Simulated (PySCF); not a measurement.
# MgAt+: from the state search to spectroscopic constants, part 2 of 2

PySCF 2.14.0; Mg cc-pVDZ, At cc-pVDZ-PP with ECP60; scalar-relativistic core potentials.

## Step 8: MN15 (hybrid meta-GGA)

The SCF at the reference distance, 2.559 Å, printed:

```text
******** <class 'pyscf.dft.uks_symm.SymAdaptedUKS'> ********
method = SymAdaptedUKS
initial guess = minao
damping factor = 0
level_shift factor = 0
DIIS = <class 'pyscf.scf.diis.CDIIS'>
diis_start_cycle = 1
diis_space = 10
diis_damp = 0
SCF conv_tol = 1e-09
SCF conv_tol_grad = None
SCF max_cycles = 60
direct_scf = False
max_memory 909 MB (current use 346 MB)
number electrons alpha = 18  beta = 18
XC library pyscf.dft.libxc version 7.0.0
    S. Lehtola, C. Steigemann, M. J.T. Oliveira, and M. A.L. Marques.,  SoftwareX 7, 1–5 (2018)
XC functionals = MN15
    H. S. Yu, X. He, S. L. Li, and D. G. Truhlar.,  Chem. Sci. 7, 5032-5051 (2016)
    H. S. Yu, X. He, S. L. Li, and D. G. Truhlar.,  Chem. Sci. 7, 5032-5051 (2016)
small_rho_cutoff = 0
Set gradient conv threshold to 3.16228e-05
init E= -461.681066594038
cycle= 1 E= -461.686996062573  delta_E= -0.00593  |g|= 0.023  |ddm|= 0.341
cycle= 2 E= -461.687173186776  delta_E= -0.000177  |g|= 0.00953  |ddm|= 0.08
cycle= 3 E= -461.687219194914  delta_E= -4.6e-05  |g|= 0.00155  |ddm|= 0.0332
cycle= 4 E= -461.687220931364  delta_E= -1.74e-06  |g|= 0.000283  |ddm|= 0.00406
cycle= 5 E= -461.687220973943  delta_E= -4.26e-08  |g|= 0.000223  |ddm|= 0.00306
cycle= 6 E= -461.68722101741  delta_E= -4.35e-08  |g|= 1.27e-05  |ddm|= 0.00076
cycle= 7 E= -461.687221018189  delta_E= -7.79e-10  |g|= 3.16e-06  |ddm|= 0.000266
Extra cycle  E= -461.687221018214  delta_E= -2.47e-11  |g|= 2.07e-06  |ddm|= 2.53e-05
converged SCF energy = -461.687221018214  <S^2> = -2.8421709e-14  2S+1 = 1
```

Re = 2.558 Å, ωe = 346 cm⁻¹, ωexe = 1.13 cm⁻¹, αe = 0.000514 cm⁻¹, Be = 0.1197 cm⁻¹, De = 2.15 eV, μ = -12.35 D.

## Step 9: LDA (local density)

Log of the SCF at 2.559 Å:

```text
******** <class 'pyscf.dft.uks_symm.SymAdaptedUKS'> ********
method = SymAdaptedUKS
initial guess = minao
damping factor = 0
level_shift factor = 0
DIIS = <class 'pyscf.scf.diis.CDIIS'>
diis_start_cycle = 1
diis_space = 10
diis_damp = 0
SCF conv_tol = 1e-09
SCF conv_tol_grad = None
SCF max_cycles = 60
direct_scf = False
max_memory 909 MB (current use 346 MB)
number electrons alpha = 18  beta = 18
XC library pyscf.dft.libxc version 7.0.0
    S. Lehtola, C. Steigemann, M. J.T. Oliveira, and M. A.L. Marques.,  SoftwareX 7, 1–5 (2018)
XC functionals = LDA,VWN
    P. A. M. Dirac.,  Math. Proc. Cambridge Philos. Soc. 26, 376 (1930)
    F. Bloch.,  Z. Phys. 57, 545 (1929)
    S. H. Vosko, L. Wilk, and M. Nusair.,  Can. J. Phys. 58, 1200 (1980)
small_rho_cutoff = 0
Set gradient conv threshold to 3.16228e-05
init E= -461.076056776923
cycle= 1 E= -461.07747857084  delta_E= -0.00142  |g|= 0.0329  |ddm|= 0.357
cycle= 2 E= -461.073724750847  delta_E= 0.00375  |g|= 0.0685  |ddm|= 0.469
cycle= 3 E= -461.078383660555  delta_E= -0.00466  |g|= 0.0051  |ddm|= 0.352
cycle= 4 E= -461.078407138433  delta_E= -2.35e-05  |g|= 0.00108  |ddm|= 0.0261
cycle= 5 E= -461.078407983214  delta_E= -8.45e-07  |g|= 5.1e-05  |ddm|= 0.00334
cycle= 6 E= -461.07840798362  delta_E= -4.06e-10  |g|= 3.35e-05  |ddm|= 0.000291
cycle= 7 E= -461.078407985037  delta_E= -1.42e-09  |g|= 1.84e-06  |ddm|= 0.000194
cycle= 8 E= -461.07840798504  delta_E= -3.18e-12  |g|= 1.45e-07  |ddm|= 1.04e-05
Extra cycle  E= -461.078407985041  delta_E= -6.82e-13  |g|= 3.36e-07  |ddm|= 2.54e-06
converged SCF energy = -461.078407985041  <S^2> = -1.7763568e-14  2S+1 = 1
```

Re = 2.546 Å, ωe = 348 cm⁻¹, ωexe = 1.13 cm⁻¹, αe = 0.000524 cm⁻¹, Be = 0.1209 cm⁻¹, De = 2.67 eV, μ = -11.54 D. 2.8 s of CPU time for 12 points, integrals apart.

## Step 10: r²SCAN0 (hybrid meta-GGA)

Log of the SCF at 2.559 Å:

```text
******** <class 'pyscf.dft.uks_symm.SymAdaptedUKS'> ********
method = SymAdaptedUKS
initial guess = minao
damping factor = 0
level_shift factor = 0
DIIS = <class 'pyscf.scf.diis.CDIIS'>
diis_start_cycle = 1
diis_space = 10
diis_damp = 0
SCF conv_tol = 1e-09
SCF conv_tol_grad = None
SCF max_cycles = 60
direct_scf = False
max_memory 909 MB (current use 346 MB)
number electrons alpha = 18  beta = 18
XC library pyscf.dft.libxc version 7.0.0
    S. Lehtola, C. Steigemann, M. J.T. Oliveira, and M. A.L. Marques.,  SoftwareX 7, 1–5 (2018)
XC functionals = HYB_MGGA_XC_R2SCAN0
    M. Bursch, H. Neugebauer, S. Ehlert, and S. Grimme.,  J. Chem. Phys. 156, 134105 (2022)
small_rho_cutoff = 0
Set gradient conv threshold to 3.16228e-05
init E= -462.364834395898
cycle= 1 E= -462.365309751303  delta_E= -0.000475  |g|= 0.0108  |ddm|= 0.24
cycle= 2 E= -462.365240966979  delta_E= 6.88e-05  |g|= 0.0149  |ddm|=  0.1
cycle= 3 E= -462.365436292866  delta_E= -0.000195  |g|= 0.000449  |ddm|= 0.0612
cycle= 4 E= -462.365436702037  delta_E= -4.09e-07  |g|= 0.000128  |ddm|= 0.00558
cycle= 5 E= -462.365436733282  delta_E= -3.12e-08  |g|= 1.72e-05  |ddm|= 0.000951
cycle= 6 E= -462.365436733544  delta_E= -2.62e-10  |g|= 5.47e-06  |ddm|= 0.000107
Extra cycle  E= -462.365436733551  delta_E= -7.16e-12  |g|= 4.79e-06  |ddm|= 3.82e-05
converged SCF energy = -462.365436733551  <S^2> = -2.4868996e-14  2S+1 = 1
```

Re = 2.544 Å, ωe = 359 cm⁻¹, ωexe = 1.07 cm⁻¹, αe = 0.000492 cm⁻¹, Be = 0.1210 cm⁻¹, De = 2.09 eV, μ = -12.58 D.

## Step 11: RHF (mean field)

Output of the SCF at 2.559 Å:

```text
******** <class 'pyscf.scf.hf_symm.SymAdaptedRHF'> ********
method = SymAdaptedRHF
initial guess = minao
damping factor = 0
level_shift factor = 0
DIIS = <class 'pyscf.scf.diis.CDIIS'>
diis_start_cycle = 1
diis_space = 10
diis_damp = 0
SCF conv_tol = 1e-09
SCF conv_tol_grad = None
SCF max_cycles = 60
direct_scf = False
max_memory 909 MB (current use 346 MB)
Overwritten attributes  get_occ get_jk get_k get_hcore get_j  of <class 'pyscf.scf.hf_symm.SymAdaptedRHF'>
Set gradient conv threshold to 3.16228e-05
init E= -460.750774377563
cycle= 1 E= -460.7572247809  delta_E= -0.00645  |g|= 0.0281  |ddm|= 0.626
cycle= 2 E= -460.757619651152  delta_E= -0.000395  |g|= 0.00744  |ddm|= 0.114
cycle= 3 E= -460.757663774537  delta_E= -4.41e-05  |g|= 0.00211  |ddm|= 0.0476
cycle= 4 E= -460.757667666168  delta_E= -3.89e-06  |g|= 0.000649  |ddm|= 0.0107
cycle= 5 E= -460.757668440502  delta_E= -7.74e-07  |g|= 0.000289  |ddm|= 0.00545
cycle= 6 E= -460.757668581909  delta_E= -1.41e-07  |g|= 8.66e-05  |ddm|= 0.00262
cycle= 7 E= -460.757668595646  delta_E= -1.37e-08  |g|= 1.35e-05  |ddm|= 0.00134
cycle= 8 E= -460.757668595876  delta_E= -2.3e-10  |g|= 1.61e-06  |ddm|= 0.000215
Extra cycle  E= -460.757668595878  delta_E= -1.93e-12  |g|= 5.42e-07  |ddm|= 5.37e-06
converged SCF energy = -460.757668595878
```

Re = 2.563 Å, ωe = 355 cm⁻¹, ωexe = 1.01 cm⁻¹, αe = 0.000477 cm⁻¹, Be = 0.1192 cm⁻¹, De = 1.07 eV, μ = -13.31 D.

## Step 12: MP2 and coupled cluster

Reference: RHF; core orbitals frozen: 5; virtual orbitals above 20 hartree dropped in coupled cluster: 1. MP2 keeps all virtuals, so it differs from the MP2 energy in the coupled-cluster log.

The coupled-cluster run at the reference distance, 2.559 Å, printed:

```text
******** <class 'pyscf.cc.ccsd.CCSD'> ********
CC2 = 0
CCSD nocc = 13, nmo = 35
frozen orbitals [0, 1, 2, 3, 4, 40]
max_cycle = 80
direct = 0
conv_tol = 1e-07
conv_tol_normt = 1e-05
diis_space = 8
diis_start_cycle = 0
diis_start_energy_diff = 1e+09
max_memory 909 MB (current use 347 MB)
Init t2, MP2 energy = -460.886601705831  E_corr(MP2) -0.128933109953373
Init E_corr(CCSD) = -0.128933109953556
cycle = 1  E_corr(CCSD) = -0.132298850847096  dE = -0.00336574089  norm(t1,t2) = 0.0420045
cycle = 2  E_corr(CCSD) = -0.135048659824337  dE = -0.00274980898  norm(t1,t2) = 0.0158011
cycle = 3  E_corr(CCSD) = -0.135352142406736  dE = -0.000303482582  norm(t1,t2) = 0.0088421
cycle = 4  E_corr(CCSD) = -0.136006246534695  dE = -0.000654104128  norm(t1,t2) = 0.00434434
cycle = 5  E_corr(CCSD) = -0.135965195164711  dE = 4.105137e-05  norm(t1,t2) = 0.000744345
cycle = 6  E_corr(CCSD) = -0.135937890968364  dE = 2.73041963e-05  norm(t1,t2) = 0.000339345
cycle = 7  E_corr(CCSD) = -0.135937086426678  dE = 8.04541686e-07  norm(t1,t2) = 7.25227e-05
cycle = 8  E_corr(CCSD) = -0.135937992669883  dE = -9.06243205e-07  norm(t1,t2) = 3.14009e-05
cycle = 9  E_corr(CCSD) = -0.135937946737879  dE = 4.59320035e-08  norm(t1,t2) = 1.12498e-05
cycle = 10  E_corr(CCSD) = -0.135937826390302  dE = 1.20347577e-07  norm(t1,t2) = 3.4098e-06
cycle = 11  E_corr(CCSD) = -0.135937888610802  dE = -6.22205002e-08  norm(t1,t2) = 9.34108e-07
CCSD converged
E(CCSD) = -460.8936064844885  E_corr = -0.1359378886108024
CCSD(T) correction = -0.00387951659801409
```

Correlation energy (eV) along the bond:

| R (Å) | MP2 | SCS-MP2 | CCSD | CCSD(T) | T1 |
| --- | --- | --- | --- | --- | --- |
| 2.201 | -3.475 | -3.215 | n/a | n/a | n/a |
| 2.303 | -3.490 | -3.230 | -3.671 | -3.772 | 0.009 |
| 2.405 | -3.501 | -3.243 | -3.684 | -3.786 | 0.010 |
| 2.482 | -3.506 | -3.251 | -3.692 | -3.796 | 0.010 |
| 2.559 | -3.510 | -3.258 | -3.699 | -3.805 | 0.010 |
| 2.636 | -3.512 | -3.264 | -3.707 | -3.813 | 0.011 |
| 2.738 | -3.514 | -3.272 | -3.718 | -3.826 | 0.011 |
| 2.866 | -3.514 | -3.282 | -3.735 | -3.845 | 0.012 |
| 3.020 | -3.516 | -3.299 | -3.764 | -3.877 | 0.012 |
| 3.224 | -3.526 | -3.334 | n/a | n/a | n/a |

RHF-MP2: Re = 2.566 Å, ωe = 357 cm⁻¹, ωexe = 1.06 cm⁻¹, αe = 0.000474 cm⁻¹, Be = 0.1189 cm⁻¹, De = 2.03 eV.

RHF-SCS-MP2: Re = 2.571 Å, ωe = 352 cm⁻¹, ωexe = 1.12 cm⁻¹, αe = 0.000494 cm⁻¹, Be = 0.1185 cm⁻¹, De = 1.97 eV.

RHF-CCSD: Re = 2.573 Å, ωe = 349 cm⁻¹, ωexe = 1.20 cm⁻¹, αe = 0.000513 cm⁻¹, Be = 0.1183 cm⁻¹, De = 1.99 eV.

RHF-CCSD(T): Re = 2.574 Å, ωe = 348 cm⁻¹, ωexe = 1.21 cm⁻¹, αe = 0.000513 cm⁻¹, Be = 0.1182 cm⁻¹, De = 2.06 eV.

## Step 13: All curves

Energy (eV) from each level's lowest point:

| R (Å) | RHF | RHF-MP2 | RHF-SCS-MP2 | RHF-CCSD | RHF-CCSD(T) | LDA | PBE | r²SCAN | PBE0 | r²SCAN0 | MN15 |
| --- | --- | --- | --- | --- | --- | --- | --- | --- | --- | --- | --- |
| 2.201 | 1.018 | 1.053 | 1.061 | n/a | n/a | 0.879 | 1.012 | 0.952 | 0.950 | 0.918 | 0.947 |
| 2.303 | 0.460 | 0.480 | 0.487 | 0.488 | 0.493 | 0.380 | 0.468 | 0.422 | 0.422 | 0.396 | 0.423 |
| 2.405 | 0.149 | 0.158 | 0.163 | 0.164 | 0.167 | 0.111 | 0.160 | 0.130 | 0.132 | 0.115 | 0.133 |
| 2.482 | 0.035 | 0.039 | 0.042 | 0.043 | 0.044 | 0.020 | 0.044 | 0.028 | 0.029 | 0.020 | 0.030 |
| 2.559 | 0.000 | 0.000 | 0.000 | 0.000 | 0.000 | 0.000 | 0.000 | 0.000 | 0.000 | 0.000 | 0.000 |
| 2.636 | 0.024 | 0.022 | 0.018 | 0.017 | 0.016 | 0.034 | 0.013 | 0.029 | 0.028 | 0.037 | 0.026 |
| 2.738 | 0.126 | 0.122 | 0.112 | 0.107 | 0.105 | 0.140 | 0.093 | 0.133 | 0.129 | 0.152 | 0.125 |
| 2.866 | 0.327 | 0.323 | 0.302 | 0.291 | 0.287 | 0.338 | 0.262 | 0.331 | 0.323 | 0.365 | 0.315 |
| 3.020 | 0.631 | 0.625 | 0.589 | 0.566 | 0.558 | 0.623 | 0.518 | 0.623 | 0.611 | 0.676 | 0.596 |
| 3.224 | 1.077 | 1.062 | 1.001 | n/a | n/a | 1.027 | 0.889 | 1.040 | 1.024 | 1.119 | 0.998 |

## Step 14: Results

What follows sums up all 2 parts.

Lowest PBE0 solution found, without spin–orbit coupling: ¹Σ⁺ (singlet), closed shell. State 2 has its PBE0 minimum 1.33 eV higher. State 3 has its PBE0 minimum 1.38 eV higher, as a spin-mixed determinant (⟨S²⟩ = 1.00), so this is no gap between pure states. The other levels ran on the lowest alone.

| level | Re (Å) | ωe (cm⁻¹) | De (eV) | μ (D) |
| --- | --- | --- | --- | --- |
| RHF | 2.563 | 355 | 1.07 | -13.31 |
| RHF-MP2 | 2.566 | 357 | 2.03 | n/a |
| RHF-SCS-MP2 | 2.571 | 352 | 1.97 | n/a |
| RHF-CCSD | 2.573 | 349 | 1.99 | n/a |
| RHF-CCSD(T) | 2.574 | 348 | 2.06 | n/a |
| LDA | 2.546 | 348 | 2.67 | -11.54 |
| PBE | 2.577 | 335 | 2.32 | -11.59 |
| r²SCAN | 2.554 | 352 | 2.17 | -12.34 |
| PBE0 | 2.556 | 349 | 2.19 | -12.12 |
| r²SCAN0 | 2.544 | 359 | 2.09 | -12.58 |
| MN15 | 2.558 | 346 | 2.15 | -12.35 |

De is counted to Mg+ + At in their ground configurations. A positive dipole points from Mg to At; in an ion it is taken about the centre of mass and does not tell which atom is negative.

Differences from CCSD(T) in the same basis:

| level | Re (mÅ) | ωe (%) |
| --- | --- | --- |
| RHF | -12 | +2.0 |
| RHF-MP2 | -8 | +2.7 |
| RHF-SCS-MP2 | -3 | +1.1 |
| RHF-CCSD | -2 | +0.2 |
| LDA | -29 | -0.1 |
| PBE | +3 | -3.9 |
| r²SCAN | -20 | +1.0 |
| PBE0 | -18 | +0.2 |
| r²SCAN0 | -30 | +3.1 |
| MN15 | -16 | -0.5 |

Time per point (s) on 1 thread, shared host (CPU time, shared integrals of 0.18 s apart; correlated levels include their reference; CCSD comes with the CCSD(T) run); the times are rough: RHF 0.043, RHF-MP2 0.067, RHF-SCS-MP2 0.067, LDA 0.23, PBE 0.44, r²SCAN 0.59, PBE0 0.92, r²SCAN0 0.57, MN15 0.64; the reference 0.91.

Cheap and still within 13 mÅ and 2.5 % of CCSD(T): RHF-SCS-MP2 (0.067 s), RHF (0.043 s), against 0.92 s for the dearest run.

Against CCSD(T) in the same basis, the bond length is nearest at RHF-CCSD (-2 mÅ) and farthest at r²SCAN0 (-30 mÅ); the wavenumber is nearest at LDA (-0.1 %) and farthest at PBE (-3.9 %). Hartree–Fock makes the bond too short and too stiff against this reference, as it mostly does. PBE gives a bond that is too long and too soft, as GGAs tend to. CCSD(T) in a basis this small is itself some way from its limit, more so than the functionals. Of the levels with a De here, RHF gives the least (1.07 eV) and LDA the most (2.67 eV).

Correlated steps freeze 5 core orbitals. These are scalar-relativistic numbers at best; spin–orbit coupling would shift them, the dissociation energy most.
